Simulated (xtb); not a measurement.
# CH6AlNSe (SMILES NC[Se][AlH2]) at GFN2-xTB

What is the energy change on altering one bond length of CH6AlNSe at GFN2-xTB? 

Program for the calculation: xtb 6.7.1.

5 further runs of the same task are left out: 5 set aside as unsound or not needed.

## (1) The molecule

CH6AlNSe: 10 atoms, total charge 0, spin state singlet. SMILES: `NC[Se][AlH2]`. The shape was relaxed beforehand at GFN2-xTB. This is one conformer, not always the lowest.

Bond lengths: N1–C2 1.466 Å, C2–Se3 1.995 Å, N1–Al4 2.078 Å, Se3–Al4 2.365 Å, N1–H5 1.020 Å, N1–H6 1.023 Å, C2–H7 1.093 Å, C2–H8 1.091 Å, Al4–H9 1.544 Å, Al4–H10 1.544 Å. Some angles: N1–C2–Se3 107.2°, C2–N1–Al4 94.3°, C2–Se3–Al4 73.7°, N1–Al4–Se3 77.9°, N1–C2–H7 113.2°, N1–C2–H8 109.8°, Se3–C2–H7 109.3°, Se3–C2–H8 108.0°, C2–N1–H5 111.7°, C2–N1–H6 109.2°.

## (2) Energy and forces at GFN2-xTB

Input file struc.tmol:

```
$coord
      0.520542068563      1.467778626889     -0.054690563773  n
     -0.711735109222      0.266432486311      2.116313735599  c
     -2.731207939839     -2.627894722879      0.789476552263  se
      0.396814140280     -1.762827235905     -2.284008031898  al
      2.045600184016      2.516193011653      0.483594143375  h
     -0.728508318304      2.669589640093     -0.909379674871  h
     -1.955732368433      1.546111554207      3.156957566539  h
      0.714410961415     -0.487307455209      3.399067387899  h
     -0.369602084085     -0.635713316955     -4.863440728312  h
      2.976643679179     -3.049303648671     -1.828410181060  h
$end
```

The run is started by

```
$ xtb struc.tmol --grad --json > run.log 2> xtb.err
```

Output, cut to the lines that bear on the results:

```text
* xtb version 6.7.1
[...]
          :  # basis functions                  34          :
[...]
          :  # electrons                        24          :
[...]
          :  Hamiltonian                  GFN2-xTB          :
[...]
          :  net charge                          0          :
          :  unpaired electrons                  0          :
[...]
   *** convergence criteria satisfied after 13 iterations ***
[...]
         ::                     SUMMARY                     ::
         :::::::::::::::::::::::::::::::::::::::::::::::::::::
         :: total energy             -12.398834245773 Eh    ::
         :: gradient norm              0.000341907075 Eh/a0 ::
         :: HOMO-LUMO gap              3.936448668585 eV    ::
         ::.................................................::
         :: SCC energy               -12.501024372359 Eh    ::
         :: -> isotropic ES            0.040853380539 Eh    ::
         :: -> anisotropic ES          0.010088796042 Eh    ::
         :: -> anisotropic XC          0.001870499468 Eh    ::
         :: -> dispersion             -0.006808008590 Eh    ::
         :: repulsion energy           0.102190126586 Eh    ::
         :: add. restraining           0.000000000000 Eh    ::
         :: total charge              -0.000000000000 e     ::
         :::::::::::::::::::::::::::::::::::::::::::::::::::::
[...]
        12        2.0000           -0.3709106             -10.0930 (HOMO)
        13                         -0.2262488              -6.1565 (LUMO)
[...]
     #   Z          covCN         q      C6AA      α(0)
     1   7 n        3.409    -0.229    25.989     7.572
     2   6 c        3.970     0.036    19.907     6.339
     3  34 se       1.836    -0.304   246.133    27.338
     4  13 al       3.599     0.383    93.045    19.656
     5   1 h        0.860     0.181     1.209     1.723
     6   1 h        0.860     0.200     1.105     1.647
     7   1 h        0.924     0.048     2.345     2.395
     8   1 h        0.925     0.060     2.195     2.317
     9   1 h        0.882    -0.195    10.511     5.075
    10   1 h        0.882    -0.179     9.410     4.802
[...]
     #   Z sym  total        # sym  WBO       # sym  WBO       # sym  WBO
 ---------------------------------------------------------------------------
     1   7 n    3.419 --     2 c    0.993     5 h    0.938     6 h    0.927
                             4 al   0.512
     2   6 c    3.955 --     1 n    0.993     3 se   0.974     8 h    0.971
                             7 h    0.970
     3  34 se   2.096 --     4 al   0.982     2 c    0.974
     4  13 al   3.322 --     3 se   0.982    10 h    0.875     9 h    0.867
                             1 n    0.512
     5   1 h    0.967 --     1 n    0.938
     6   1 h    0.960 --     1 n    0.927
     7   1 h    0.998 --     2 c    0.970
     8   1 h    0.996 --     2 c    0.971
     9   1 h    0.962 --     4 al   0.867
    10   1 h    0.968 --     4 al   0.875
[...]
molecular dipole:
                 x           y           z       tot (Debye)
 q only:        0.551       1.504       0.513
   full:        0.976       2.074       0.477       5.951
molecular quadrupole (traceless):
[...]
          | TOTAL ENERGY              -12.398834245773 Eh   |
          | GRADIENT NORM               0.000341907075 Eh/α |
          | HOMO-LUMO GAP               3.936448668585 eV   |
           -------------------------------------------------
[...]
```

Standard error:

```text
normal termination of xtb
```

Wall time 0.06 s (1 thread of AMD EPYC 7R43 (Zen 3), shared host).

## (3) The distorted shape: the charge distribution at GFN2-xTB

Input file detailed.inp:

```
$scc
   guess=sad
$end
```

Input file coord:

```
$coord
      0.377879084511      1.543178699261     -0.183010526539  n
     -0.854398093275      0.341832558684      1.987993772832  c
     -2.873870923891     -2.552494650507      0.661156589497  se
      0.254151156227     -1.687427163532     -2.412327994665  al
      1.902937199963      2.591593084025      0.355274180608  h
     -0.871171302357      2.744989712466     -1.037699637637  h
     -2.098395352485      1.621511626579      3.028637603772  h
      0.714410961415     -0.487307455209      3.399067387899  h
     -0.512265068137     -0.560313244582     -4.991760691078  h
      2.833980695127     -2.973903576298     -1.956730143827  h
$end
```

The run is started by

```
$ xtb coord --vfukui --wbo --gfn2 --input detailed.inp > coord.out 2> xtb.err
```

Output, cut to the lines that bear on the results:

```text
* xtb version 6.7.1
[...]
          :  # basis functions                  34          :
[...]
          :  # electrons                        24          :
[...]
          :  Hamiltonian                  GFN2-xTB          :
[...]
          :  net charge                          0          :
          :  unpaired electrons                  0          :
[...]
   *** convergence criteria satisfied after 14 iterations ***
[...]
         ::                     SUMMARY                     ::
         :::::::::::::::::::::::::::::::::::::::::::::::::::::
         :: total energy             -12.393464025580 Eh    ::
         :: gradient norm              0.061429876122 Eh/a0 ::
         :: HOMO-LUMO gap              3.925521749276 eV    ::
         ::.................................................::
         :: SCC energy               -12.486055120241 Eh    ::
         :: -> isotropic ES            0.040864941117 Eh    ::
         :: -> anisotropic ES          0.010027763842 Eh    ::
         :: -> anisotropic XC          0.002261527261 Eh    ::
         :: -> dispersion             -0.006806554139 Eh    ::
         :: repulsion energy           0.092591094661 Eh    ::
         :: add. restraining           0.000000000000 Eh    ::
         :: total charge              -0.000000000000 e     ::
         :::::::::::::::::::::::::::::::::::::::::::::::::::::
[...]
        12        2.0000           -0.3707353             -10.0882 (HOMO)
        13                         -0.2264751              -6.1627 (LUMO)
[...]
     #   Z          covCN         q      C6AA      α(0)
     1   7 n        3.409    -0.227    25.942     7.565
     2   6 c        3.933     0.038    19.866     6.334
     3  34 se       1.836    -0.305   246.158    27.339
     4  13 al       3.599     0.383    93.047    19.656
     5   1 h        0.860     0.181     1.207     1.721
     6   1 h        0.860     0.201     1.103     1.645
     7   1 h        0.924     0.052     2.296     2.370
     8   1 h        0.888     0.051     2.313     2.380
     9   1 h        0.882    -0.195    10.460     5.063
    10   1 h        0.882    -0.180     9.439     4.809
[...]
          | TOTAL ENERGY              -12.393464025580 Eh   |
          | GRADIENT NORM               0.061429876122 Eh/α |
          | HOMO-LUMO GAP               3.925521749276 eV   |
           -------------------------------------------------
[...]
```

Standard error:

```text
normal termination of xtb
```

Wall time 0.076 s (1 thread of AMD EPYC 7R43 (Zen 3), shared host).

Atomic charges (e):

```
atom  Mulliken
  N1    -0.227
  C2    +0.038
 Se3    -0.305
 Al4    +0.383
  H5    +0.181
  H6    +0.201
  H7    +0.052
  H8    +0.051
  H9    -0.195
 H10    -0.180
```

## (4) What came out

Level: GFN2-xTB.

| quantity | value |
| --- | --- |
| first shape: total energy | -12.39883 Eh |
| first shape: dipole moment | 5.95 D |
| first shape: HOMO energy | -10.09 eV |
| first shape: LUMO energy | -6.16 eV |
| first shape: HOMO–LUMO gap | 3.94 eV |
| first shape: dispersion energy | -17.87 kJ/mol |
| first shape: largest force on an atom | 0.010 eV/Å |
| first shape: mean polarisability (D4 model) | 78.9 bohr³ |
| distorted shape: total energy | -12.39346 Eh |
| distorted shape: dipole moment | 5.95 D |
| distorted shape: HOMO energy | -10.09 eV |
| distorted shape: LUMO energy | -6.16 eV |
| distorted shape: HOMO–LUMO gap | 3.93 eV |
| distorted shape: dispersion energy | -17.87 kJ/mol |
| distorted shape: mean polarisability (D4 model) | 78.9 bohr³ |
| energy change with the C2–H8 bond stretched from 1.091 to 1.200 Å | 0.146 eV |

**Reading.** With the C2–H8 bond stretched from 1.091 to 1.200 Å the energy rises by 0.15 eV (14.1 kJ/mol).
